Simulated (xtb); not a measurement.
# C2H4BClO2 (SMILES C=COB(O)Cl) at 3 levels

Aim: a comparison of 3 runs (GFN-FF, GFN2-xTB, GFN1-xTB) of C2H4BClO2. 

Program for the calculation: xtb 6.7.1.

## 1. The structure to begin with

The species is C2H4BClO2 (10 atoms), meant as a singlet with charge 0. SMILES: `C=COB(O)Cl`. Geometry: optimised at GFN2-xTB. This is one conformer, not always the lowest.

Bond lengths: C1–C2 1.320 Å, C2–O3 1.370 Å, O3–B4 1.341 Å, B4–O5 1.345 Å, B4–Cl6 1.752 Å, C1–H7 1.075 Å, C1–H8 1.073 Å, C2–H9 1.082 Å, O5–H10 0.957 Å. Some angles: C1–C2–O3 121.2°, C2–O3–B4 124.7°, O3–B4–O5 123.3°, O3–B4–Cl6 115.5°, O5–B4–Cl6 121.2°, C1–C2–H9 123.6°, O3–C2–H9 115.2°, C2–C1–H7 121.3°, C2–C1–H8 120.7°, B4–O5–H10 117.9°.

## 2. Energy and forces at GFN-FF (run 1)

Contents of geom.xyz:

```xyz
10

C      0.20395    -2.11262    -0.32454
C      0.35021    -0.80194    -0.27203
O     -0.63275     0.00259     0.24245
B     -0.53354     1.33194     0.38555
O      0.56541     2.03084     0.04954
Cl    -1.94534     2.12714     1.05236
H     -0.68910    -2.58951     0.03758
H      0.97788    -2.73383    -0.73301
H      1.23320    -0.28338    -0.62276
H      0.55317     2.97767     0.18787
```

On the command line:

```bash
$ xtb geom.xyz --grad --gfnff --chrg 0 > geom.out
```

What it wrote:

```text
* xtb version 6.7.1
[...]
         ::                     SUMMARY                     ::
         :::::::::::::::::::::::::::::::::::::::::::::::::::::
         :: total energy              -1.413065522517 Eh    ::
         :: gradient norm              0.045828016638 Eh/a0 ::
         ::.................................................::
         :: bond energy               -1.389734298042 Eh    ::
         :: angle energy               0.004888610455 Eh    ::
         :: torsion energy             0.000016306528 Eh    ::
         :: repulsion energy           0.090088770120 Eh    ::
         :: electrostat energy        -0.114042753991 Eh    ::
         :: dispersion energy         -0.004064928768 Eh    ::
         :: HB energy                 -0.000037520759 Eh    ::
         :: XB energy                  0.000000000000 Eh    ::
         :: bonded atm energy         -0.000179708060 Eh    ::
         :: external energy            0.000000000000 Eh    ::
         :: add. restraining           0.000000000000 Eh    ::
         :: total charge               0.000000000000 e     ::
[...]
molecular dipole:
                 x           y           z       tot (Debye)
 q only:        0.605      -0.556      -0.309       2.231
           -------------------------------------------------
          | TOTAL ENERGY               -1.413065522517 Eh   |
          | GRADIENT NORM               0.045828016638 Eh/α |
           -------------------------------------------------
########################################################################
[WARNING] Runtime exception occurred
-1- gfnff_setup: Could not read topology file.
########################################################################
[...]
```

Standard error:

```text
normal termination of xtb
```

Run time: 0.022 s. Hardware: 1 thread of Intel Xeon Platinum 8488C (Sapphire Rapids), shared host.

## 3. The charge distribution at GFN2-xTB (run 2)

Contents of input.inp:

```
$chrg 0
$spin 0
$end
```

Contents of input.sdf:

```

     RDKit          3D

 10  9  0  0  0  0  0  0  0  0999 V2000
    0.2039   -2.1126   -0.3245 C   0  0  0  0  0  0  0  0  0  0  0  0
    0.3502   -0.8019   -0.2720 C   0  0  0  0  0  0  0  0  0  0  0  0
   -0.6328    0.0026    0.2424 O   0  0  0  0  0  0  0  0  0  0  0  0
   -0.5335    1.3319    0.3856 B   0  0  0  0  0  0  0  0  0  0  0  0
    0.5654    2.0308    0.0495 O   0  0  0  0  0  0  0  0  0  0  0  0
   -1.9453    2.1271    1.0524 Cl  0  0  0  0  0  0  0  0  0  0  0  0
   -0.6891   -2.5895    0.0376 H   0  0  0  0  0  0  0  0  0  0  0  0
    0.9779   -2.7338   -0.7330 H   0  0  0  0  0  0  0  0  0  0  0  0
    1.2332   -0.2834   -0.6228 H   0  0  0  0  0  0  0  0  0  0  0  0
    0.5532    2.9777    0.1879 H   0  0  0  0  0  0  0  0  0  0  0  0
  2  1  2  0
  3  2  1  0
  4  3  1  0
  5  4  1  0
  6  4  1  0
  7  1  1  0
  8  1  1  0
  9  2  1  0
 10  5  1  0
M  END
$$$$
```

On the command line:

```bash
$ xtb input.sdf --pop --vfukui --input input.inp | tee xtb.out
```

What it wrote:

```text
* xtb version 6.7.1
[...]
          :  # basis functions                  34          :
[...]
          :  # electrons                        34          :
[...]
          :  Hamiltonian                  GFN2-xTB          :
[...]
          :  net charge                          0          :
          :  unpaired electrons                  0          :
[...]
   *** convergence criteria satisfied after 15 iterations ***
[...]
         ::                     SUMMARY                     ::
         :::::::::::::::::::::::::::::::::::::::::::::::::::::
         :: total energy             -20.324642343154 Eh    ::
         :: gradient norm              0.000298820560 Eh/a0 ::
         :: HOMO-LUMO gap              4.983366328941 eV    ::
         ::.................................................::
         :: SCC energy               -20.496124707068 Eh    ::
         :: -> isotropic ES            0.080534585049 Eh    ::
         :: -> anisotropic ES         -0.003854113563 Eh    ::
         :: -> anisotropic XC          0.000944065198 Eh    ::
         :: -> dispersion             -0.005432215591 Eh    ::
         :: repulsion energy           0.171482363914 Eh    ::
         :: add. restraining           0.000000000000 Eh    ::
         :: total charge              -0.000000000000 e     ::
         :::::::::::::::::::::::::::::::::::::::::::::::::::::
[...]
        17        2.0000           -0.4136278             -11.2554 (HOMO)
        18                         -0.2304925              -6.2720 (LUMO)
[...]
          | TOTAL ENERGY              -20.324642343154 Eh   |
          | GRADIENT NORM               0.000298820560 Eh/α |
          | HOMO-LUMO GAP               4.983366328941 eV   |
           -------------------------------------------------
[...]
```

Standard error:

```text
normal termination of xtb
```

Wall time 0.046 s (1 thread of Intel Xeon Platinum 8488C (Sapphire Rapids), shared host).

Atomic charges (e):

| atom | Mulliken |
| --- | --- |
| C1 | -0.112 |
| C2 | +0.104 |
| O3 | -0.295 |
| B4 | +0.540 |
| O5 | -0.458 |
| Cl6 | -0.296 |
| H7 | +0.074 |
| H8 | +0.064 |
| H9 | +0.047 |
| H10 | +0.332 |

## 4. Energy and gradient at GFN1-xTB (run 3)

Contents of .CHRG:

```
0
```

Contents of .UHF:

```
0
```

Contents of mol.coord:

```
$coord
      0.385409643117     -3.992273205407     -0.613291716486  c
      0.661800986105     -1.515446968382     -0.514062197682  c
     -1.195724205357      0.004894390663      0.458164098916  o
     -1.008244476533      2.517001814434      0.728583907349  b
      1.068470048125      3.837731402935      0.093617032214  o
     -3.676159819279      4.019712028736      1.988672184511  cl
     -1.302210272480     -4.893464696980      0.071015907763  h
      1.847925382749     -5.166189971286     -1.385188146612  h
      2.330410256888     -0.535510589196     -1.176845841372  h
      1.045339800359      5.626980789514      0.355022847033  h
$end
```

On the command line:

```bash
$ xtb mol.coord --gfn 1 --grad --json > xtb.out 2> xtb.err
```

What it wrote:

```text
* xtb version 6.7.1
[...]
          :  # basis functions                  38          :
[...]
          :  # electrons                        34          :
[...]
          :  Hamiltonian                  GFN1-xTB          :
[...]
          :  net charge                          0          :
          :  unpaired electrons                  0          :
[...]
   *** convergence criteria satisfied after 10 iterations ***
[...]
         ::                     SUMMARY                     ::
         :::::::::::::::::::::::::::::::::::::::::::::::::::::
         :: total energy             -21.544645845739 Eh    ::
         :: gradient norm              0.023484885013 Eh/a0 ::
         :: HOMO-LUMO gap              5.193736779175 eV    ::
         ::.................................................::
         :: SCC energy               -21.736054432674 Eh    ::
         :: -> electrostatic           0.075252358080 Eh    ::
         :: repulsion energy           0.194593734709 Eh    ::
         :: dispersion energy         -0.003185147774 Eh    ::
         :: halogen bond corr.         0.000000000000 Eh    ::
         :: add. restraining           0.000000000000 Eh    ::
         :: total charge               0.000000000000 e     ::
         :::::::::::::::::::::::::::::::::::::::::::::::::::::
[...]
        17        2.0000           -0.4356830             -11.8555 (HOMO)
        18                         -0.2448166              -6.6618 (LUMO)
[...]
          | TOTAL ENERGY              -21.544645845739 Eh   |
          | GRADIENT NORM               0.023484885013 Eh/α |
          | HOMO-LUMO GAP               5.193736779175 eV   |
           -------------------------------------------------
[...]
```

Standard error:

```text
normal termination of xtb
```

Wall time 0.034 s (1 thread of Intel Xeon Platinum 8488C (Sapphire Rapids), shared host).

## 5. All runs side by side

| run | level | task | energy (Eh) | dipole moment (D) | dispersion energy (kJ/mol) | largest force (eV/Å) | wall time |
| --- | --- | --- | --- | --- | --- | --- | --- |
| 1 | GFN-FF | gradient | -1.413066 | 2.23 | -10.67 | 1.622 | 0.022 s |
| 2 | GFN2-xTB | properties | -20.324642 | 2.63 | -14.26 | – | 0.046 s |
| 3 | GFN1-xTB | gradient | -21.544646 | 2.61 | -8.36 | 0.772 | 0.034 s |

## 6. Results

```
                       quantity         value
            run 3: total energy  -21.54465 Eh
           run 3: dipole moment        2.61 D
             run 3: HOMO energy     -11.86 eV
             run 3: LUMO energy      -6.66 eV
           run 3: HOMO–LUMO gap       5.19 eV
       run 3: dispersion energy  -8.36 kJ/mol
run 3: largest force on an atom    0.772 eV/Å
```

In words: The dipole moment (its size) runs from 2.23 D (GFN-FF) to 2.63 D (GFN2-xTB). Force-field and semi-empirical energies have zeros of their own, so their totals don't compare. All runs together took 0.1 s, the longest 0.046 s.
